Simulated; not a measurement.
# SnIrO3: one candidate of a structure search, part 2 of 3

The task: take a trial cell of SnIrO3 to zero force and stress.

DFT PBE, scalar-relativistic, plane waves, PAW.

### Step 3. A loose first relaxation

The input, input.yaml:

```yaml
crystal:
  lattice:
    - [3.9007076, 0.0, 0.0]
    - [0.0, 3.9007076, 0.0]
    - [0.0, 0.0, 3.9007076]
  atoms:
    - { symbol: Sn, position: [0.5, 0.5, 0.5] }
    - { symbol: Ir, position: [0.0, 0.0, 0.0], spin: 1.0 }
    - { symbol: O, position: [0.0, 0.5, 0.5] }
    - { symbol: O, position: [0.5, 0.0, 0.5] }
    - { symbol: O, position: [0.5, 0.5, 0.0] }
basis:
  ecutwfc: 420
kpoints:
  mp_grid: { grid: [4, 4, 4] }
hamiltonian:
  xc: pbe
scf:
  occupations: { method: gaussian, width: 0.1 }
  lower_state_search: "off"
output:
  forces: true
  stress: true
  eigenvalues: true
  populations: true
magnetization:
  spin_polarized: true
relax:
  adjacent_minimum: "off"
  f_tol: 0.04
  max_steps: 70
  cell: { stress_tol: 0.4 }
```

Launch:

```sh
> dft run input.yaml --threads 1 --pin off --max-ram 2048MiB --backend cpu --events-out ev --progress --plain --runs-dir out
```

The program printed:

```text
Warning: RAYON_NUM_THREADS=1 ignored (pool sized by the plan → 1); use --threads N
Engine: dft, x86_64-unknown-linux-gnu
Pseudopotentials: kind: paw
Pseudopotential: Sn, paw, valence charge 14, recommended cutoff 420 eV (normal), Sn.paw
Pseudopotential: Ir, paw, valence charge 17, recommended cutoff 420 eV (normal), Ir.paw
Pseudopotential: O, paw, valence charge 6, recommended cutoff 420 eV (normal), O.paw
Functional definition: PBE
  parameter kappa = 0.804
  parameter beta = 0.06672455060314922
  exchange = pbe_x(kappa = kappa, mu = beta*pi^2/3)
  correlation = pbe_c(beta = beta)
Crystal: 5 atoms, lattice volume = 59.351 Å³
Basis set: ecut = 420 eV, 1189 PW (Γ), exchange–correlation on 54×54×54 points (8 copies of the dense FFT grid, shifted against one another)
Bands: 30, of which v1, the nominal top of the filled ones, is band 25 counted from 1 (24 counted from 0)
Symmetry: 48 space group operations
Space group: Pm-3m (ITA 221), of the structure as read, at distance tolerance 3.9e-5 Å
Magnetic group: BNS 221.92 (UNI 1594), of the structure as read, at distance tolerance 3.9e-5 Å
k-points: 10 of 64
Non-local potential: Sn, projectors of the file, l = 0: 2, l = 1: 2, l = 2: 2, l = 3: 2
Non-local potential: Ir, projectors of the file, l = 0: 3, l = 1: 2, l = 2: 2, l = 3: 1
Non-local potential: O, projectors of the file, l = 0: 2, l = 1: 2, l = 2: 1
PAW form: soft (Blöchl's): semilocal exchange-correlation on the pseudo side does not see the compensation charge
PAW one-centre angular grid: Sn, 590 points (default); XC on 64 Gauss nodes
PAW one-centre angular grid: Ir, 590 points (default); XC on 64 Gauss nodes
PAW one-centre angular grid: O, 110 points (default); XC on 64 Gauss nodes
Initial density: superposition of atomic densities (chi_scale 0.1, normalization cell, long waves kept (reshape's long-wave potential 0.01 eV rms))
Starting moments: Σ|m| = 1 μB on 1 of 5 sites
Initial wavefunctions: pseudopotential atomic-orbital guess
Functional: x = pbe(κ = 0.804, μ = 0.2195149727645171), c = pbe(β = 0.06672455060314922)
SCF iter   1: F=—  HF=-19654.285137 eV  |F-HF|=—  |Δ(HF+E_count)|=         —  Δρ=5.87e-2 (↑4.20e-2 ↓5.87e-2)  dr2=6.42e0  dr2_m=1.45e-1  M=1.098 μB ∫|m|=1.098 μB  β_m=0.30  ethr=3.10e-3  ⟨swp⟩=5.5  Hψ=2473  notcnv=0
preconditioner: auto → Kerker (q_TF=auto, 2.643 Å⁻¹)  [metal: Δε(μ)=0.059 eV  Ē_g=14.480 eV  σ=0.100 eV  W_gap=0.32  n_scr=18 (ndim 8)  ℏωp=30.9 eV  f_vac=0.000  D(μ)=7.03/eV (n_scr^D=92)]
spin=Collinear: Kerker preconditioning applied to the charge; magnetization (m = ρ↑ − ρ↓) channel mixes plain (no charge-response kernel on spin).
SCF iter   2: F=—  HF=-19653.482993 eV  |F-HF|=—  |Δ(HF+E_count)|=   8.02e-1  Δρ=3.50e-2 (↑3.50e-2 ↓2.56e-2)  dr2=1.39e0  dr2_m=9.30e-2  M=1.624 μB ∫|m|=1.625 μB  β_m=1.00  ethr=3.10e-3  ⟨swp⟩=2.0  Hψ=931  notcnv=0  defer=5
SCF iter   3: F=—  HF=-19653.307804 eV  |F-HF|=—  |Δ(HF+E_count)|=   1.75e-1  Δρ=2.56e-2 (↑2.56e-2 ↓1.86e-2)  dr2=3.73e-1  dr2_m=1.38e-1  M=2.313 μB ∫|m|=2.317 μB  β_m=1.00  ethr=2.84e-3  ⟨swp⟩=2.1  Hψ=865  notcnv=0  defer=5
SCF iter   4: F=—  HF=-19653.361791 eV  |F-HF|=—  |Δ(HF+E_count)|=   5.40e-2  Δρ=1.84e-2 (↑1.42e-2 ↓1.84e-2)  dr2=6.37e-2  dr2_m=1.26e-1  M=2.977 μB ∫|m|=2.985 μB  β_m=1.00  ethr=7.61e-4  ⟨swp⟩=2.2  Hψ=1041  notcnv=0  defer=5
SCF iter   5: F=—  HF=-19653.434837 eV  |F-HF|=—  |Δ(HF+E_count)|=   7.30e-2  Δρ=4.36e-3 (↑2.52e-3 ↓4.36e-3)  dr2=7.97e-3  dr2_m=4.03e-3  M=3.031 μB ∫|m|=3.051 μB  β_m=1.00  ethr=1.30e-4  ⟨swp⟩=2.0  Hψ=1101  notcnv=0  defer=5
SCF iter   6: F=—  HF=-19653.460407 eV  |F-HF|=—  |Δ(HF+E_count)|=   2.56e-2  Δρ=2.48e-3 (↑1.43e-3 ↓2.48e-3)  dr2=3.83e-3  dr2_m=3.90e-4  M=3.031 μB ∫|m|=3.056 μB  β_m=0.30  ethr=1.63e-5  ⟨swp⟩=2.6  Hψ=1055  notcnv=0  defer=5
Mixer restart at iter 6: flushing history
spin-set hold released at iteration 6 (site moments contracting): the magnetisation degrees of freedom join the quasi-Newton model from the next iteration; the mixer history was flushed
SCF iter   7: F=—  HF=-19653.473996 eV  |F-HF|=—  |Δ(HF+E_count)|=   1.36e-2  Δρ=1.85e-3 (↑1.10e-3 ↓1.85e-3)  dr2=2.22e-3  dr2_m=2.76e-4  M=3.031 μB ∫|m|=3.058 μB  β_m=0.65  ethr=7.82e-6  ⟨swp⟩=1.4  Hψ=613  notcnv=0  defer=5
SCF iter   8: F=—  HF=-19653.487806 eV  |F-HF|=—  |Δ(HF+E_count)|=   1.38e-2  Δρ=7.83e-4 (↑3.05e-4 ↓7.83e-4)  dr2=3.51e-4  dr2_m=7.81e-5  M=3.031 μB ∫|m|=3.065 μB  β_m=0.64  ethr=4.53e-6  ⟨swp⟩=2.0  Hψ=1066  notcnv=0  defer=5
SCF iter   9: F=—  HF=-19653.487799 eV  |F-HF|=—  |Δ(HF+E_count)|=   6.69e-6  Δρ=2.56e-4 (↑2.37e-4 ↓2.56e-4)  dr2=1.02e-4  dr2_m=1.64e-5  M=3.031 μB ∫|m|=3.066 μB  β_m=0.82  ethr=7.16e-7  ⟨swp⟩=2.4  Hψ=858  notcnv=0  defer=5
SCF iter  10: F=—  HF=-19653.487805 eV  |F-HF|=—  |Δ(HF+E_count)|=   6.23e-6  Δρ=6.82e-5 (↑4.19e-5 ↓6.82e-5)  dr2=8.26e-6  dr2_m=4.99e-7  M=3.031 μB ∫|m|=3.067 μB  β_m=0.91  ethr=2.08e-7  ⟨swp⟩=2.4  Hψ=892  notcnv=0  defer=5
SCF iter  11: F=—  HF=-19653.485960 eV  |F-HF|=—  |Δ(HF+E_count)|=   1.85e-3  Δρ=2.86e-5 (↑2.69e-5 ↓2.86e-5)  dr2=9.21e-7  dr2_m=1.07e-8  M=3.031 μB ∫|m|=3.067 μB  β_m=0.95  ethr=1.69e-8  ⟨swp⟩=2.2  Hψ=997  notcnv=0  defer=5
SCF iter  12: F=—  HF=-19653.485960 eV  |F-HF|=—  |Δ(HF+E_count)|=   1.07e-7  Δρ=8.14e-6 (↑5.52e-6 ↓8.14e-6)  dr2=1.32e-7  dr2_m=5.58e-9  M=3.031 μB ∫|m|=3.067 μB  β_m=0.98  ethr=1.88e-9  ⟨swp⟩=2.0  Hψ=803  notcnv=0  defer=5
SCF iter  13: F=-19653.485960 eV  HF=-19653.485960 eV  |F-HF|=4.96e-9  |Δ(HF+E_count)|=   4.18e-8  Δρ=5.00e-6 (↑4.90e-6 ↓5.00e-6)  dr2=1.51e-8  dr2_m=1.12e-10  M=3.031 μB ∫|m|=3.067 μB  ethr=2.04e-10  ⟨swp⟩=5.9  Hψ=2171  notcnv=0
SCF 1 converged in 13 iterations: F = -19653.485960 eV  dr2 = 1.51e-8
relax step   1: F+E_penalty+E_count = -19653.48595982 eV  Δ(F+E_penalty+E_count) = +0.000e0 eV  max|allowed force component| = 4.131e-29 eV/Å  Δτ_max = 0.0000 Å  P = +21.874 GPa  Ω = 59.351 Å³  (13 SCF iters, dr2 threshold 1.00e-7 eV, accepted)
Crystal: 5 atoms, lattice volume = 65.932 Å³
Basis set: ecut = 420 eV, 1309 PW (Γ), exchange–correlation on 54×54×54 points (8 copies of the dense FFT grid, shifted against one another)
Initial density: handed on by an earlier stage of this run
Starting moments: Σ|m| = 1 μB on 1 of 5 sites; this step starts from the density that it was given
Initial wavefunctions: those handed on with the density
iter 1 solved again at ethr=2.86e-4 eV; its pass at ethr=3.10e-3 eV (dr2=1.40e-1 eV) is discarded
SCF iter   1: F=—  HF=-19653.874646 eV  |F-HF|=—  |Δ(HF+E_count)|=         —  Δρ=9.82e-3 (↑9.82e-3 ↓8.20e-3)  dr2=1.38e-1  dr2_m=7.22e-3  M=3.032 μB ∫|m|=3.087 μB  β_m=0.30  ethr=2.86e-4  ⟨swp⟩=1.0  Hψ=3028  notcnv=0
preconditioner: auto → Resta (q_TF=auto, 2.597 Å⁻¹)  ε∞=5.6  [insulator: Δε(μ)=0.257 eV  Ē_g=13.701 eV  σ=0.100 eV  W_gap=0.90  n_scr=18 (ndim 8)  ℏωp=29.3 eV  f_vac=0.000  D(μ)=1.04/eV (n_scr^D=6)  ε∞_Penn≈5.6]
spin=Collinear: Resta preconditioning applied to the charge; magnetization (m = ρ↑ − ρ↓) channel mixes plain (no charge-response kernel on spin).
SCF iter   2: F=—  HF=-19653.850733 eV  |F-HF|=—  |Δ(HF+E_count)|=   2.39e-2  Δρ=5.60e-3 (↑5.60e-3 ↓4.40e-3)  dr2=3.71e-2  dr2_m=3.83e-3  M=3.031 μB ∫|m|=3.086 μB  β_m=0.42  ethr=2.81e-4  ⟨swp⟩=2.7  Hψ=865  notcnv=0
SCF iter   3: F=—  HF=-19653.844357 eV  |F-HF|=—  |Δ(HF+E_count)|=   6.38e-3  Δρ=2.54e-3 (↑2.54e-3 ↓1.85e-3)  dr2=7.59e-3  dr2_m=7.95e-4  M=3.031 μB ∫|m|=3.082 μB  β_m=0.51  ethr=7.56e-5  ⟨swp⟩=2.5  Hψ=1017  notcnv=0
SCF iter   4: F=—  HF=-19653.844010 eV  |F-HF|=—  |Δ(HF+E_count)|=   3.47e-4  Δρ=7.33e-4 (↑7.33e-4 ↓5.64e-4)  dr2=7.82e-4  dr2_m=4.73e-5  M=3.031 μB ∫|m|=3.079 μB  β_m=0.73  ethr=1.55e-5  ⟨swp⟩=2.2  Hψ=962  notcnv=0
SCF iter   5: F=—  HF=-19653.844121 eV  |F-HF|=—  |Δ(HF+E_count)|=   1.11e-4  Δρ=1.59e-4 (↑1.06e-4 ↓1.59e-4)  dr2=3.31e-5  dr2_m=3.03e-6  M=3.031 μB ∫|m|=3.079 μB  β_m=0.87  ethr=1.60e-6  ⟨swp⟩=2.7  Hψ=1044  notcnv=0
SCF iter   6: F=—  HF=-19653.844074 eV  |F-HF|=—  |Δ(HF+E_count)|=   4.65e-5  Δρ=3.47e-5 (↑2.94e-5 ↓3.47e-5)  dr2=1.31e-6  dr2_m=1.25e-7  M=3.031 μB ∫|m|=3.079 μB  β_m=0.83  ethr=6.76e-8  ⟨swp⟩=2.0  Hψ=993  notcnv=0
SCF iter   7: F=-19653.844074 eV  HF=-19653.844074 eV  |F-HF|=6.48e-8  |Δ(HF+E_count)|=   1.99e-7  Δρ=1.22e-5 (↑6.62e-6 ↓1.22e-5)  dr2=1.45e-7  dr2_m=1.77e-8  M=3.031 μB ∫|m|=3.079 μB  ethr=1.02e-9  ⟨swp⟩=6.2  Hψ=2445  notcnv=0
SCF 2 converged in 7 iterations: F = -19653.844074 eV  dr2 = 1.45e-7
relax step   2: F+E_penalty+E_count = -19653.84407432 eV  Δ(F+E_penalty+E_count) = -3.581e-1 eV  max|allowed force component| = 9.171e-30 eV/Å  Δτ_max = 0.0000 Å  P = -0.941 GPa  Ω = 65.932 Å³  energy of the carried Pulay correction = -2.994e-2 eV  (7 SCF iters, dr2 threshold 5.00e-7 eV, accepted)
Crystal: 5 atoms, lattice volume = 65.632 Å³
iter 1 solved again at ethr=3.90e-7 eV; its pass at ethr=3.10e-3 eV (dr2=1.91e-4 eV) is discarded
SCF iter   1: F=—  HF=-19653.846432 eV  |F-HF|=—  |Δ(HF+E_count)|=         —  Δρ=3.94e-4 (↑3.94e-4 ↓3.24e-4)  dr2=2.02e-4  dr2_m=1.30e-5  M=3.031 μB ∫|m|=3.078 μB  β_m=0.30  ethr=3.90e-7  ⟨swp⟩=2.0  Hψ=2760  notcnv=0
preconditioner: auto → Resta (q_TF=auto, 2.599 Å⁻¹)  ε∞=5.5  [insulator: Δε(μ)=0.255 eV  Ē_g=13.815 eV  σ=0.100 eV  W_gap=0.90  n_scr=18 (ndim 8)  ℏωp=29.3 eV  f_vac=0.000  D(μ)=1.11/eV (n_scr^D=6)  ε∞_Penn≈5.5]
spin=Collinear: Resta preconditioning applied to the charge; magnetization (m = ρ↑ − ρ↓) channel mixes plain (no charge-response kernel on spin).
SCF iter   2: F=—  HF=-19653.846399 eV  |F-HF|=—  |Δ(HF+E_count)|=   3.37e-5  Δρ=2.30e-4 (↑2.30e-4 ↓1.81e-4)  dr2=5.85e-5  dr2_m=6.67e-6  M=3.031 μB ∫|m|=3.078 μB  β_m=0.44  ethr=3.90e-7  ⟨swp⟩=2.0  Hψ=817  notcnv=0
SCF iter   3: F=—  HF=-19653.846389 eV  |F-HF|=—  |Δ(HF+E_count)|=   9.15e-6  Δρ=9.90e-5 (↑9.90e-5 ↓7.46e-5)  dr2=1.11e-5  dr2_m=1.32e-6  M=3.031 μB ∫|m|=3.079 μB  β_m=0.50  ethr=1.19e-7  ⟨swp⟩=2.7  Hψ=1028  notcnv=0
SCF iter   4: F=—  HF=-19653.846389 eV  |F-HF|=—  |Δ(HF+E_count)|=   3.02e-7  Δρ=3.04e-5 (↑3.04e-5 ↓2.31e-5)  dr2=1.17e-6  dr2_m=9.59e-8  M=3.031 μB ∫|m|=3.079 μB  β_m=0.72  ethr=2.26e-8  ⟨swp⟩=2.4  Hψ=955  notcnv=0
SCF iter   5: F=-19653.846389 eV  HF=-19653.846389 eV  |F-HF|=4.72e-9  |Δ(HF+E_count)|=   1.90e-7  Δρ=6.44e-6 (↑4.09e-6 ↓6.44e-6)  dr2=5.12e-8  dr2_m=4.89e-9  M=3.031 μB ∫|m|=3.079 μB  ethr=1.02e-9  ⟨swp⟩=5.0  Hψ=2354  notcnv=0
SCF 3 converged in 5 iterations: F = -19653.846389 eV  dr2 = 5.12e-8
relax step   3: F+E_penalty+E_count = -19653.84638933 eV  Δ(F+E_penalty+E_count) = -2.315e-3 eV  max|allowed force component| = 9.992e-30 eV/Å  Δτ_max = 0.0000 Å  P = -0.143 GPa  Ω = 65.632 Å³  energy of the carried Pulay correction = -2.864e-2 eV  (5 SCF iters, dr2 threshold 5.00e-7 eV, accepted)
[... 11 lines left out ...]
relax step   4: F+E_penalty+E_count = -19653.89169471 eV  Δ(F+E_penalty+E_count) = -4.531e-2 eV  max|allowed force component| = 5.877e-30 eV/Å  Δτ_max = 0.0000 Å  P = +0.739 GPa  Ω = 65.632 Å³  stress off target by 7.39e-1 GPa  SCF on the basis re-selected at this cell (its energy is not comparable with the rows above)  (6 SCF iters)
[... 11 lines left out ...]
relax step   5: F+E_penalty+E_count = -19653.89122626 eV  Δ(F+E_penalty+E_count) = +4.684e-4 eV  max|allowed force component| = 1.089e-29 eV/Å  Δτ_max = 0.0000 Å  P = +0.044 GPa  Ω = 65.909 Å³  energy of the carried Pulay correction = -1.143e-3 eV  (5 SCF iters, dr2 threshold 5.00e-7 eV, accepted)
iter 1 solved again at ethr=1.98e-8 eV; its pass at ethr=3.10e-3 eV (dr2=9.70e-6 eV) is discarded
SCF iter   1: F=—  HF=-19653.891642 eV  |F-HF|=—  |Δ(HF+E_count)|=         —  Δρ=7.12e-5 (↑7.12e-5 ↓5.64e-5)  dr2=2.86e-7  dr2_m=4.60e-8  M=3.031 μB ∫|m|=3.079 μB  β_m=0.30  ethr=1.98e-8  ⟨swp⟩=4.0  Hψ=4276  notcnv=0
preconditioner: auto → Resta (q_TF=auto, 2.597 Å⁻¹)  ε∞=5.5  [insulator: Δε(μ)=0.256 eV  Ē_g=13.784 eV  σ=0.100 eV  W_gap=0.90  n_scr=18 (ndim 8)  ℏωp=29.3 eV  f_vac=0.000  D(μ)=1.12/eV (n_scr^D=6)  ε∞_Penn≈5.5]
spin=Collinear: Resta preconditioning applied to the charge; magnetization (m = ρ↑ − ρ↓) channel mixes plain (no charge-response kernel on spin).
SCF iter   2: F=—  HF=-19653.891684 eV  |F-HF|=—  |Δ(HF+E_count)|=   4.16e-5  Δρ=5.01e-5 (↑5.01e-5 ↓3.98e-5)  dr2=1.48e-7  dr2_m=2.29e-8  M=3.031 μB ∫|m|=3.079 μB  β_m=0.65  ethr=5.84e-10  ⟨swp⟩=1.9  Hψ=725  notcnv=0
SCF iter   3: F=-19653.891721 eV  HF=-19653.891721 eV  |F-HF|=1.02e-9  |Δ(HF+E_count)|=   3.77e-5  Δρ=1.56e-6 (↑8.14e-7 ↓1.56e-6)  dr2=3.15e-9  dr2_m=2.76e-10  M=3.031 μB ∫|m|=3.079 μB  ethr=6.53e-12  ⟨swp⟩=4.5  Hψ=2806  notcnv=0
SCF 6 converged in 3 iterations: F = -19653.891721 eV  dr2 = 3.15e-9
relax step   6: F+E_penalty+E_count = -19653.89172132 eV  Δ(F+E_penalty+E_count) = -4.951e-4 eV  max|allowed force component| = 2.064e-29 eV/Å  Δτ_max = 0.0000 Å  P = +0.055 GPa  Ω = 65.909 Å³  stress off target by 5.49e-2 GPa  SCF on the basis re-selected at this cell (its energy is not comparable with the rows above)  (3 SCF iters)
basis re-selected at this cell: Δ(F+E_penalty+E_count) = -4.951e-4 eV, ΔP = +0.011 GPa vs the last step (what re-selecting the basis moved, of the pressure what is left beyond the Pulay correction that the steps carried, after the strain that the cell walked since its last selection, with what the two solves' SCF thresholds leave and, on support functions, any second-order correction that the steps lacked; it is no measure of the basis error at this ecutwfc). This SCF's stress stands 5.49e-2 GPa from its target on what of the cell is left free (relax.cell.stress_tol is 4.00e-1 GPa) and its largest allowed force component is 2.06e-29 eV/Å (relax.f_tol is 4.00e-2 eV/Å): within both
SCF converged after 3 iterations
Magnetization: 3.0313 μB (26.0156 up, 22.9844 down)
Absolute magnetization: 3.0794 μB (∫|ρ↑−ρ↓|, with the PAW one-centre terms)
Spin contamination: 0.0057 ħ² per cell (⟨S²⟩ above its minimum at these occupations)
Per-site moments (μB) at R_I (Å): [(-0.003998622688950485, 0.833120927787652), (2.2143742980422774, 1.1782109151741536), (0.20874761966283148, 0.833120927787652), (0.20874761966283154, 0.833120927787652), (0.20874761966283145, 0.833120927787652)]
Free energy (F): -19653.891721 eV
Harris-Foulkes:  -19653.891721 eV  (|F-HF|=1.02e-9)
Internal energy: -19653.886131 eV  (E = F + TS)
E sigma→0 (E₀):  -19653.888926 eV
Entropy (-TS):   -0.005590 eV (-1.118 meV/atom)
Fermi energy:    11.323810 eV
--- Per-component energies (eV) ---
  E_band       = -315.950715
  E_kinetic    = 1334.482486
  E_local      = -3229.873005  (includes V_loc(G=0)·N_el)
  E_nonlocal   = 192.137450
  E_hartree    = 1384.949221
  E_xc         = -862.292243
  E_vxc        = -666.785058  (∫ρ·V_xc dr)
  E_paw        = -13848.090839  (= ΣΔE_a)
  E_vpaw       = -715.819852  (= ΣTr[D̂ρ^β])
  E_aug_tail   = 0.007305  (compensation charges beyond the density's cutoff)
  E_ewald      = -4625.206506
  E_smearing   = -0.005590  (= −TS)
  E_closure    = 0.000000  (closes the sum)
  Σ components = -19653.891721   (vs F -19653.891721, Δ=0.00e0)
--- Forces (eV/Å), atoms counted from 1 ---
  atom   1  Sn    -0.00000000     0.00000000    -0.00000000
  atom   2  Ir     0.00000000     0.00000000     0.00000000
  atom   3  O      0.00000000     0.00000000     0.00000000
  atom   4  O     -0.00000000    -0.00000000    -0.00000000
  atom   5  O     -0.00000000    -0.00000000     0.00000000
  max |Σ_I F_I| component: 2.83e-29 eV/Å
--- Stress (GPa, compression-positive) ---
        0.054908      -0.000000       0.000000
       -0.000000       0.054908       0.000000
        0.000000       0.000000       0.054908
  P = ⅓ Tr σ = 0.0549 GPa (0.549 kbar)
--- Band table (eV; the first three rows and the last of 20) ---
  k-point 0 ↑: bands = ["-80.7632", "-37.8134", "-37.8134", "-37.8134", "-10.6228", "-10.6228", "-9.5182", "-9.5182", "-9.5182", "-8.3831", "-4.8180", "-4.8180", "4.8703", "4.8703", "4.8703", "8.7659", "8.7659", "8.7659", "8.8106", "8.8106", "8.8106", "9.1371", "9.1371", "9.2249", "9.2249", "9.2249", "10.1398", "12.2546", "21.4033", "21.4033"]
  k-point 1 ↑: bands = ["-80.7632", "-37.8147", "-37.8133", "-37.8133", "-10.6202", "-10.4378", "-9.5292", "-9.5292", "-9.5177", "-8.1075", "-5.6207", "-4.8055", "4.9612", "4.9612", "5.1034", "7.3440", "7.8225", "8.1924", "8.1924", "8.6142", "8.6142", "9.2367", "9.3862", "10.1388", "10.1388", "10.1893", "11.8547", "13.7784", "18.9465", "20.9504"]
  k-point 2 ↑: bands = ["-80.7632", "-37.8160", "-37.8132", "-37.8132", "-10.6176", "-10.2482", "-9.5402", "-9.5402", "-9.5173", "-7.2484", "-6.9798", "-4.7928", "5.0467", "5.0467", "5.5283", "6.3352", "7.3703", "8.0184", "8.0184", "8.3995", "8.3995", "9.2485", "9.6474", "10.6907", "10.6907", "10.7051", "13.5976", "15.3192", "17.1535", "20.4564"]
  k-point 9 ↓: bands = ["-79.6157", "-36.3647", "-36.3647", "-36.3647", "-9.8618", "-9.8618", "-9.5684", "-9.5684", "-9.5684", "-6.5682", "-6.5682", "-6.5682", "1.1077", "7.0878", "7.0878", "7.0878", "9.4196", "9.4196", "10.2510", "10.2510", "10.2510", "10.8787", "10.8787", "10.8787", "11.1413", "11.1413", "12.5605", "18.7875", "18.7875", "18.7875"]
--- Relaxed structure (4 steps of the walk, 4 accepted, 2 SCFs on fresh bases) ---
  F+E_penalty+E_count = -19653.89172132 eV   max|allowed force component| = 2.064e-29 eV/Å   (the final SCF, on the basis selected at the relaxed cell)
  cell:  # Å, volume = 65.9086 Å³
    - [4.03937419533407, -1.6049416203226968e-34, -6.419766481290786e-34]
    - [-1.6049416203226968e-34, 4.03937419533407, 2.5679065925163143e-34]
    - [-2.5679065925163148e-34, 2.5679065925163143e-34, 4.03937419533407]
  atoms:
    - { symbol: Sn, position: [0.5, 0.5, 0.5] }
    - { symbol: Ir, position: [3.9499088716853447e-35, 1.398926058723312e-35, 8.228976816015107e-36] }
    - { symbol: O, position: [6.583181452821083e-36, 0.5, 0.5] }
    - { symbol: O, position: [0.5, -2.4686930448172054e-36, 0.5] }
    - { symbol: O, position: [0.5, 0.5, -2.057244204003767e-36] }
--- Löwdin populations: 5 sites ---
  site symbol       q [e]    m [muB]
     0     Sn     12.3573    -0.0303
     1     Ir     16.0473     2.3770
     2      O      6.7850     0.2296
     3      O      6.7850     0.2296
     4      O      6.7850     0.2296
  spilling = 0.004907 (of n_electrons = 49.000000)
```

Wall time 12 s (1 thread of Intel Xeon Platinum 8488C (Sapphire Rapids), shared host); peak memory 0.41 GiB.

The steps of the relaxation:

```csv
step,E - E(step 1) (eV/cell),largest force component (eV/Å),pressure (GPa),volume (Å³)
1,0.0000,0.0000,21.87,59.35
2,-0.3581,0.0000,-0.94,65.93
3,-0.3604,0.0000,-0.14,65.63
4,-0.4057,0.0000,0.74,65.63
5,-0.4053,0.0000,0.04,65.91
6,-0.4058,0.0000,0.05,65.91
```

Step 1 is the start. Steps 4, 6 each repeat the geometry before them on a plane-wave basis chosen anew, so the energy can jump there without any move.

|  | before | after | change |
| --- | --- | --- | --- |
| a (Å) | 3.901 | 4.039 | +3.6 % |
| b (Å) | 3.901 | 4.039 | +3.6 % |
| c (Å) | 3.901 | 4.039 | +3.6 % |
| volume (Å³/atom) | 11.87 | 13.18 | +11.0 % |
| shortest distance (Å) | 1.950 | 2.020 | +3.6 % |
| space group (0.01 Å) | Pm-3m | Pm-3m | same |

The run keeps the 48 symmetry operations of the start, so it could not have lowered the symmetry.

By site:

```csv
atom,moment in the atom's sphere (μB),Löwdin electrons
Sn1,0.00,12.36
Ir2,2.21,16.05
O3,0.21,6.79
O4,0.21,6.79
O5,0.21,6.79
```

The Löwdin counts miss 0.24 of the 49 electrons, which the atomic orbitals do not span, so they are no charges.

(Part 2 of 3 ends here.)
